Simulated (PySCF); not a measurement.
# One shape, several levels: C3H6B (SMILES B[CH]C=C)

We compute a comparison of 6 runs (UMP2/STO-3G, UMP2/3-21G, UMP2/6-31G*, UMP2/6-31+G*, UMP2/6-311+G**, UMP2/6-311++G(2d,2p)) of C3H6B. 

The results are computed with PySCF 2.14.0.

## (1) The system as given

C3H6B: 10 atoms, total charge 0, spin state doublet. As SMILES, `B[CH]C=C`. The shape is that of a GFN2-xTB optimisation.

Bond lengths: B1–C2 1.522 Å, C2–C3 1.401 Å, C3–C4 1.359 Å, B1–H5 1.171 Å, B1–H6 1.172 Å, C2–H7 1.086 Å, C3–H8 1.083 Å, C4–H9 1.076 Å, C4–H10 1.078 Å. Some angles: B1–C2–C3 124.5°, C2–C3–C4 124.2°, B1–C2–H7 120.9°, C3–C2–H7 114.6°, C2–B1–H5 120.1°, C2–B1–H6 120.0°, C2–C3–H8 117.3°, C4–C3–H8 118.5°, C3–C4–H9 122.0°, C3–C4–H10 121.1°.

## (2) The energy at UMP2/STO-3G (run 1)

calc.py

```python
# B[CH]C=C
from pyscf import gto, mp

mol = gto.M(
    atom='''
B    1.440440   1.304890   0.223890
C    0.364540   0.415820  -0.382780
C   -0.424920  -0.484680   0.344900
C   -1.396170  -1.262080  -0.201390
H    1.943990   2.141410  -0.423250
H    1.765560   1.153370   1.339300
H    0.146810   0.451040  -1.445810
H   -0.244990  -0.554820   1.410780
H   -1.982520  -1.942820   0.390880
H   -1.612730  -1.222130  -1.256520
''',
    spin=1,
    verbose=4,
    max_memory=1860,
    basis='sto-3g',
    charge=0,
)

hf = mol.UHF()
hf.conv_tol = 1e-10
hf.kernel()
if not hf.converged:
    hf = hf.newton().run(hf.mo_coeff, hf.mo_occ)

pt = mp.MP2(hf, frozen=4).run()
e_final = pt.e_tot
print('E(%s) = %.9f' % ('MP2', e_final))
```

On the command line:

```
$ OMP_NUM_THREADS=1 python calc.py
```

Output:

```text
PySCF version 2.14.0

[... 98 lines left out ...]
converged SCF energy = -140.007515862249  <S^2> = 1.0423453  2S+1 = 2.2736273
[... 1 line left out ...]
******** <class 'pyscf.mp.ump2.UMP2'> ********
nocc = (np.int64(11), np.int64(10)), nmo = (22, 22)
frozen orbitals 4
E(UMP2) = -140.168500253444  E_corr = -0.160984391195044
E(SCS-UMP2) = -140.180832065273  E_corr = -0.173316203023918
E_corr(same-spin) = -0.0229212304732317
E_corr(oppo-spin) = -0.138063160721812
E(MP2) = -140.168500253
```

Run time: 0.82 s. Hardware: 1 thread of Arm Neoverse V1, shared host; peak memory 0.12 GiB.

## (3) The energy at UMP2/3-21G (run 2)

input.py

```python
from pyscf import gto, scf, mp

mol = gto.M(
    atom='''
B      1.440440     1.304890     0.223890
C      0.364540     0.415820    -0.382780
C     -0.424920    -0.484680     0.344900
C     -1.396170    -1.262080    -0.201390
H      1.943990     2.141410    -0.423250
H      1.765560     1.153370     1.339300
H      0.146810     0.451040    -1.445810
H     -0.244990    -0.554820     1.410780
H     -1.982520    -1.942820     0.390880
H     -1.612730    -1.222130    -1.256520
''',
    spin=1,
    charge=0,
    verbose=3,
    max_memory=1860,
    basis='3-21g',
)

calc0 = scf.UHF(mol)
calc0.conv_tol = 1e-10
calc0.kernel()
if not calc0.converged:
    calc0 = calc0.newton().run(calc0.mo_coeff, calc0.mo_occ)

pt = mp.MP2(calc0, frozen=4).run()
etot = pt.e_tot
print(f'total energy: {etot:.8f} hartree')
```

On the command line:

```
$ OMP_NUM_THREADS=1 python input.py
```

Output:

```text
converged SCF energy = -140.939194903004  <S^2> = 0.94646629  2S+1 = 2.187662
E(UMP2) = -141.21851317088  E_corr = -0.279318267876866
E(SCS-UMP2) = -141.222218637524  E_corr = -0.283023734520863
total energy: -141.21851317 hartree
```

It took 1 s on 1 thread of Arm Neoverse V1, shared host; peak memory 0.13 GiB.

Runs 3 to 5 aren't shown in full; the table further down has their settings and results.

## (4) A single-point energy at UMP2/6-311++G(2d,2p) (run 6)

calc.py

```python
# B[CH]C=C
from pyscf import gto, mp

mol = gto.Mole()
mol.atom = [
    ('B', (1.440440, 1.304890, 0.223890)),
    ('C', (0.364540, 0.415820, -0.382780)),
    ('C', (-0.424920, -0.484680, 0.344900)),
    ('C', (-1.396170, -1.262080, -0.201390)),
    ('H', (1.943990, 2.141410, -0.423250)),
    ('H', (1.765560, 1.153370, 1.339300)),
    ('H', (0.146810, 0.451040, -1.445810)),
    ('H', (-0.244990, -0.554820, 1.410780)),
    ('H', (-1.982520, -1.942820, 0.390880)),
    ('H', (-1.612730, -1.222130, -1.256520)),
]
mol.verbose = 4
mol.charge = 0
mol.spin = 1
mol.max_memory = 1860
mol.basis = '6-311++g(2d,2p)'
mol.build()

mf = mol.UHF()
mf.conv_tol = 1e-10
mf.kernel()
if not mf.converged:
    mf = mf.newton().run(mf.mo_coeff, mf.mo_occ)

pt = mp.MP2(mf, frozen=4).run()
e_final = pt.e_tot
print('E = %.10f Eh' % e_final)
```

On the command line:

```
$ OMP_NUM_THREADS=1 python calc.py
```

Output:

```text
PySCF version 2.14.0

[... 106 lines left out ...]
converged SCF energy = -141.772089098966  <S^2> = 0.93619705  2S+1 = 2.1782535
[... 1 line left out ...]
******** <class 'pyscf.mp.ump2.UMP2'> ********
nocc = (np.int64(11), np.int64(10)), nmo = (164, 164)
frozen orbitals 4
E(UMP2) = -142.274321967059  E_corr = -0.502232868092824
E(SCS-UMP2) = -142.276803569764  E_corr = -0.504714470797573
E_corr(same-spin) = -0.113036504900556
E_corr(oppo-spin) = -0.389196363192268
E = -142.2743219671 Eh
```

Wall time 55 s (1 thread of Arm Neoverse V1, shared host); peak memory 1.6 GiB.

## (5) The series

| run | level | energy (Eh) | dipole moment (D) of the reference | HOMO energy (eV) | LUMO energy (eV) | wall time |
| --- | --- | --- | --- | --- | --- | --- |
| 1 | UMP2/STO-3G | -140.168500 | 0.88 | -8.55 | 4.74 | 0.82 s |
| 2 | UMP2/3-21G | -141.218513 | 1.41 | -9.54 | 1.21 | 1 s |
| 3 | UMP2/6-31G* (spherical functions) | -142.137841 | 1.37 | -9.43 | 1.44 | 1.9 s |
| 4 | UMP2/6-31+G* (spherical functions) | -142.147323 | 1.35 | -9.49 | 0.73 | 3.3 s |
| 5 | UMP2/6-311+G** | -142.238849 | 1.34 | -9.52 | 0.72 | 11 s |
| 6 | UMP2/6-311++G(2d,2p) | -142.274322 | 1.37 | -9.51 | 0.73 | 55 s |

## (6) Summary of results

| quantity | value |
| --- | --- |
| run 6: total energy | -142.27432 Eh |
| run 6: dipole moment (Hartree–Fock density) | 1.37 D |
| run 6: HOMO energy (Hartree–Fock orbitals) (highest over α and β) | -9.51 eV |
| run 6: LUMO energy (Hartree–Fock orbitals) (lowest over α and β) | 0.73 eV |
| run 6: correlation energy (4 core orbitals frozen) | -502.2 mEh |
| run 6: ⟨S²⟩ of the reference determinant | 0.936 |

**Reading.** In run 1 the basis is minimal, so the values are rough. Spin contamination of the reference: run 1 ⟨S²⟩ = 1.04, run 2 ⟨S²⟩ = 0.95, run 3 ⟨S²⟩ = 0.95, run 5 ⟨S²⟩ = 0.94, run 4 ⟨S²⟩ = 0.94, run 6 ⟨S²⟩ = 0.94. All runs together took 72 s, the longest 55 s.
